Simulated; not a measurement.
# CuI3 (ReO3 type): one cell, many starting occupations

Task: map the metastable states of CuI3 (ReO3 type) by varying the start. Cell and atoms stay fixed. The start comes from a prototype table, not from a measured structure.

Program: an electronic-structure code. Level of theory: DFT PBE+U (U_eff = 2 eV on Cu d, around-mean-field double counting), plane waves, PAW. These are calculated values, not measurements.

## Step 1: The system as given

Symmetry: Pm-3m, No. 221, cubic system. Conventional cell: a = 5.516 Å, b = 5.516 Å, c = 5.516 Å, α = 90.00°, β = 90.00°, γ = 90.00°. Around Cu (site symmetry m-3m) lie 6 I at 2.76 Å. Around I (site symmetry 4/mmm) lie 2 Cu at 2.76 Å.

Structure file:

```cif
data_structure
_symmetry_space_group_name_H-M 'P 1'
_symmetry_Int_Tables_number 1
_cell_length_a 5.5163
_cell_length_b 5.5163
_cell_length_c 5.5163
_cell_angle_alpha 90.000
_cell_angle_beta 90.000
_cell_angle_gamma 90.000
_cell_volume 167.86
loop_
_atom_site_label
_atom_site_type_symbol
_atom_site_fract_x
_atom_site_fract_y
_atom_site_fract_z
_atom_site_occupancy
Cu1 Cu 0.00000 0.00000 0.00000 1
I1 I 0.50000 0.00000 0.00000 1
I2 I 0.00000 0.00000 0.50000 1
I3 I 0.00000 0.50000 0.00000 1
```

Magnetic order typed: ferromagnetic.

The runs: from atoms, symmetry kept, no search; natural orbitals of the symmetric run, filled by rank; random orbitals: single harmonics, first filling; random orbitals: fully mixed, first filling; random orbitals: drawn by pairs, first filling; from atoms, default search.

## Step 2: From atoms, symmetry kept, no search

File input.yaml:

```yaml
crystal:
  lattice:
    - [5.51629245, 0.0, 0.0]
    - [0.0, 5.51629245, 0.0]
    - [0.0, 0.0, 5.51629245]
  atoms:
    - { symbol: Cu, position: [0.0, 0.0, 0.0], spin: 2.0 }
    - { symbol: I, position: [0.5, 0.0, 0.0] }
    - { symbol: I, position: [0.0, 0.0, 0.5] }
    - { symbol: I, position: [0.0, 0.5, 0.0] }
basis:
  ecutwfc: 420
  ecutrho_ratio: 4
kpoints:
  mp_grid: { grid: [4, 4, 4] }
hamiltonian:
  xc: pbe
  hubbard: { sites: [{ site: 0, l: d, u_eff: 2.0 }], double_counting: amf }
scf:
  occupations: { method: gaussian, width: 0.05 }
  lower_state_search: "off"
  max_iter: 150
output:
  forces: true
  stress: true
  eigenvalues: true
  populations: true
  hubbard: { sites: [{ site: 0, l: d }] }
magnetization:
  spin_polarized: true
```

Launch:

```
dft run input.yaml --threads 2 --pin off --max-ram 3072MiB --backend cpu --events-out ev --progress --plain --runs-dir out
```

Log, shortened:

```text
Warning: RAYON_NUM_THREADS=2 ignored (pool sized by the plan → 2); use --threads N
Cu: projections on atomic orbitals take those of the free atom [Ne] 3s2 3p6 3d10 4s1, of charge +0.00 (hamiltonian.pseudopotentials.projection_atoms); the dataset's partial waves leave at most 2.0e-6 of an orbital's norm unspanned inside its sphere
I: projections on atomic orbitals take those of the free atom [Kr] 4d10 5s2 5p5, of charge +0.00 (hamiltonian.pseudopotentials.projection_atoms); the dataset's partial waves leave at most 9.4e-6 of an orbital's norm unspanned inside its sphere
[...]
Pseudopotentials: kind: paw
Pseudopotential: Cu, paw, valence charge 19, recommended cutoff 420 eV (normal), Cu.paw
[...]
Occupation matrices written to <dir>
--- Löwdin populations: 4 sites ---
  site symbol       q [e]    m [muB]
     0     Cu     18.3522     0.1655
     1      I     17.1463     0.2543
     2      I     17.1463     0.2543
     3      I     17.1463     0.2543
  spilling = 0.002987 (of n_electrons = 70.000000)
--- Occupation matrices: 1 shell (run DFT+U table (all-electron-ortho-atomic); ε = 4.06e-4) ---
  Cu0 d_3D: site group Oh (m-3m)
  Cu0 d_3D up     Tr n = 4.9162  λ = 0.960 0.960 0.999 0.999 0.999  [2× z2 0.50 (Eg 1.00) Eg(1.00) | 3× xz 0.33 (T2g 1.00) T2g(1.00)]
  Cu0 d_3D dn     Tr n = 4.7476  λ = 0.877 0.877 0.998 0.998 0.998  [2× z2 0.50 (Eg 1.00) Eg(1.00) | 3× xz 0.33 (T2g 1.00) T2g(1.00)]
  Tr n, λ and their labels are of the run-group-symmetrised matrices; stabiliser: 48 of 96 elements of G0×{1,Θ} (closed), max defect 3.2e-15 at τ = 8.6e-5
```

Run time: 8.6 s. Hardware: 2 threads of Arm Neoverse V2, shared host; peak memory 0.52 GiB.

Result: no gap, pressure -0.6 GPa, moments in spheres Cu 0.21; I 0.15 μB, largest force component 0.00 eV/Å, 48 symmetry operations imposed.

How the shells are filled (orbitals counted by the eigenvalues of the occupation matrices):

| shell | channel | electrons | over 0.8 | 0.2 to 0.8 | under 0.2 |
| --- | --- | --- | --- | --- | --- |
| Cu 3d (atom 1) | up | 4.92 | 5 | 0 | 0 |
| Cu 3d (atom 1) | down | 4.75 | 5 | 0 | 0 |

(Continued in part 2 of 4.)
